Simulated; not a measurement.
# Ac in [Rn] 6d0.75 7s2 7p0.25: an all-electron calculation

Wanted: eigenvalues, radial structure and energy terms of neutral actinium.

The numbers are computed with a radial shooting solver on a logarithmic mesh, Libxc functionals (scalar-relativistic Kohn-Sham, PBE, spin-polarised, spherical densities, point nucleus; open shells are filled with parallel spins first), except any that are marked as measured or tabulated.

## Step 1: Starting point

- element: actinium (Z = 89)
- charge: 0
- electrons: 89
- configuration: [Rn] 6d0.75 7s2 7p0.25

In the logs a row gives level, spin channel, occupation and eigenvalue; Etot, Ekin, Encl (electron-nucleus), Eh (Hartree) and Exc are energies, all in hartree; err is the last residual, it the number of iterations.

## Step 2: The run

The run's settings:

```text
Z 89
configuration [Rn] 6d0.75 7s2 7p0.25 7d0
relativity scalar-relativistic
functional pbe,pbe
spin polarised
nucleus point
c 137.035999084
```

Standard output:

```text
1s      1   1.0000       -3936.78019919
2s      1   1.0000        -726.76753195
2p      1   3.0000        -609.98370516
3s      1   1.0000        -181.24766244
3p      1   3.0000        -148.55908087
3d      1   5.0000        -118.83174175
4s      1   1.0000         -45.05195468
4p      1   3.0000         -34.36583635
4d      1   5.0000         -23.14502605
4f      1   7.0000         -11.07344227
5s      1   1.0000          -9.67810353
5p      1   3.0000          -6.45691877
5d      1   5.0000          -2.96556836
6s      1   1.0000          -1.51407774
6p      1   3.0000          -0.76272652
6d      1   0.7500          -0.10250467
7s      1   1.0000          -0.16169734
7p      1   0.2500          -0.05528912
7d      1   0.0000           0.00017003
1s      2   1.0000       -3936.78021506
2s      2   1.0000        -726.76723814
2p      2   3.0000        -609.98346115
3s      2   1.0000        -181.24754380
3p      2   3.0000        -148.55895030
3d      2   5.0000        -118.83152362
4s      2   1.0000         -45.05170160
4p      2   3.0000         -34.36559984
4d      2   5.0000         -23.14474227
4f      2   7.0000         -11.07312764
5s      2   1.0000          -9.67714741
5p      2   3.0000          -6.45604091
5d      2   5.0000          -2.96476547
6s      2   1.0000          -1.50955000
6p      2   3.0000          -0.75398086
6d      2   0.0000          -0.08827423
7s      2   1.0000          -0.14756145
7p      2   0.0000          -0.04419322
7d      2   0.0000           0.00017652
Etot -25703.87028873932
Ekin 29867.71660426062
Encl -64760.55968761111
Eh 9633.742893415143
Exc -444.77009880397236
err 1.3503661337200104e-09
it 15
```

## Step 3: Radial structure

Radial moments (bohr):

```tsv
level	occupation	energy (eV)	<r>	outermost maximum (interpolated)	90 % within	nodes
1s down	1	-107125	0.01431	0.00860	0.0264	0
1s up	1	-107125	0.01431	0.00860	0.0264	0
2s up	1	-19776.4	0.06016	0.0508	0.0938	1
2s down	1	-19776.3	0.06016	0.0508	0.0938	1
2p up	3	-16598.5	0.05562	0.0430	0.0909	0
2p down	3	-16598.5	0.05562	0.0430	0.0909	0
3s up	1	-4932.0	0.1552	0.143	0.228	2
3s down	1	-4932.0	0.1552	0.143	0.228	2
3p up	3	-4042.5	0.1588	0.145	0.238	1
3p down	3	-4042.5	0.1588	0.145	0.238	1
3d up	5	-3233.6	0.1442	0.119	0.223	0
3d down	5	-3233.6	0.1442	0.119	0.223	0
4s up	1	-1225.9	0.3376	0.320	0.483	3
4s down	1	-1225.9	0.3376	0.320	0.483	3
4p up	3	-935.14	0.3625	0.341	0.524	2
4p down	3	-935.14	0.3625	0.341	0.524	2
4d up	5	-629.81	0.3773	0.345	0.559	1
4d down	5	-629.80	0.3773	0.345	0.559	1
4f up	7	-301.32	0.3787	0.302	0.590	0
4f down	7	-301.32	0.3787	0.302	0.590	0
5s up	1	-263.35	0.7139	0.674	1.01	4
5s down	1	-263.33	0.7140	0.674	1.01	4
5p up	3	-175.70	0.8047	0.749	1.15	3
5p down	3	-175.68	0.8047	0.749	1.15	3
5d up	5	-80.697	0.9607	0.857	1.40	2
5d down	5	-80.675	0.9606	0.857	1.40	2
6s up	1	-41.200	1.600	1.46	2.27	5
6s down	1	-41.077	1.597	1.46	2.27	5
6p up	3	-20.755	1.975	1.75	2.85	4
6p down	3	-20.517	1.968	1.75	2.84	4
7s up	1	-4.400	4.273	3.73	6.20	6
7s down	1	-4.015	4.306	3.73	6.28	6
6d up	0.75	-2.789	3.468	2.63	5.43	3
6d down	0	-2.402	3.487	2.62	5.49	3
7p up	0.25	-1.504	6.139	5.11	9.16	5
7p down	0	-1.203	6.238	5.19	9.28	5
```

The radial density on a logarithmic grid:

```tsv
r (bohr)	4πr²ρ (e/bohr)
0.000667	10.78
0.00110	21.19
0.00181	39.98
0.00298	68.71
0.00493	103.8
0.00810	126.3
0.0134	119.0
0.0222	117.0
0.0364	164.2
0.0603	153.3
0.0990	150.7
0.164	133.4
0.269	110.5
0.446	69.56
0.732	34.07
1.21	13.16
1.99	5.468
3.29	1.353
5.41	0.4416
8.95	0.03366
```

Radial Coulomb (F) and exchange (G) integrals, eV:

```tsv
integral	shells	value
F0	7p, 7p	4.008
F2	7p, 7p	2.159
F0	7p, 6d	4.797
F2	7p, 6d	1.870
G1	7p, 6d	1.396
G3	7p, 6d	0.975
F0	7p, 7s	4.605
G1	7p, 7s	2.475
F0	7p, 6p	5.121
F2	7p, 6p	1.077
```

X-ray form factor f at sin θ/λ (1/Å): 0.05: 87.08, 0.15: 78.60, 0.25: 70.22, 0.4: 59.50, 0.6: 48.54, 1: 33.85, 1.5: 22.94.

## Step 4: Results

```
                        quantity                   value
                    total energy     -25703.8703 hartree
exchange-correlation share of it                  1.73 %
                            −T/E                  1.1620
          highest occupied level        7p up, -1.504 eV
    most extended occupied level  7p up, <r> = 6.14 bohr
 radius at density 0.001 e/bohr³               5.59 bohr
    maxima of the radial density                       4
```

The radial density shows 4 maxima for 7 occupied principal shells; where shells overlap, one shows as a shoulder or not at all. Relativity lifts −T/E to 1.162. This is not the tabulated ground configuration, so its levels and sizes aren't those of the ground state, and no measured value stands beside it.

Time and hardware: the run behind this needed 0.42 s of wall time on one thread (processor not recorded).
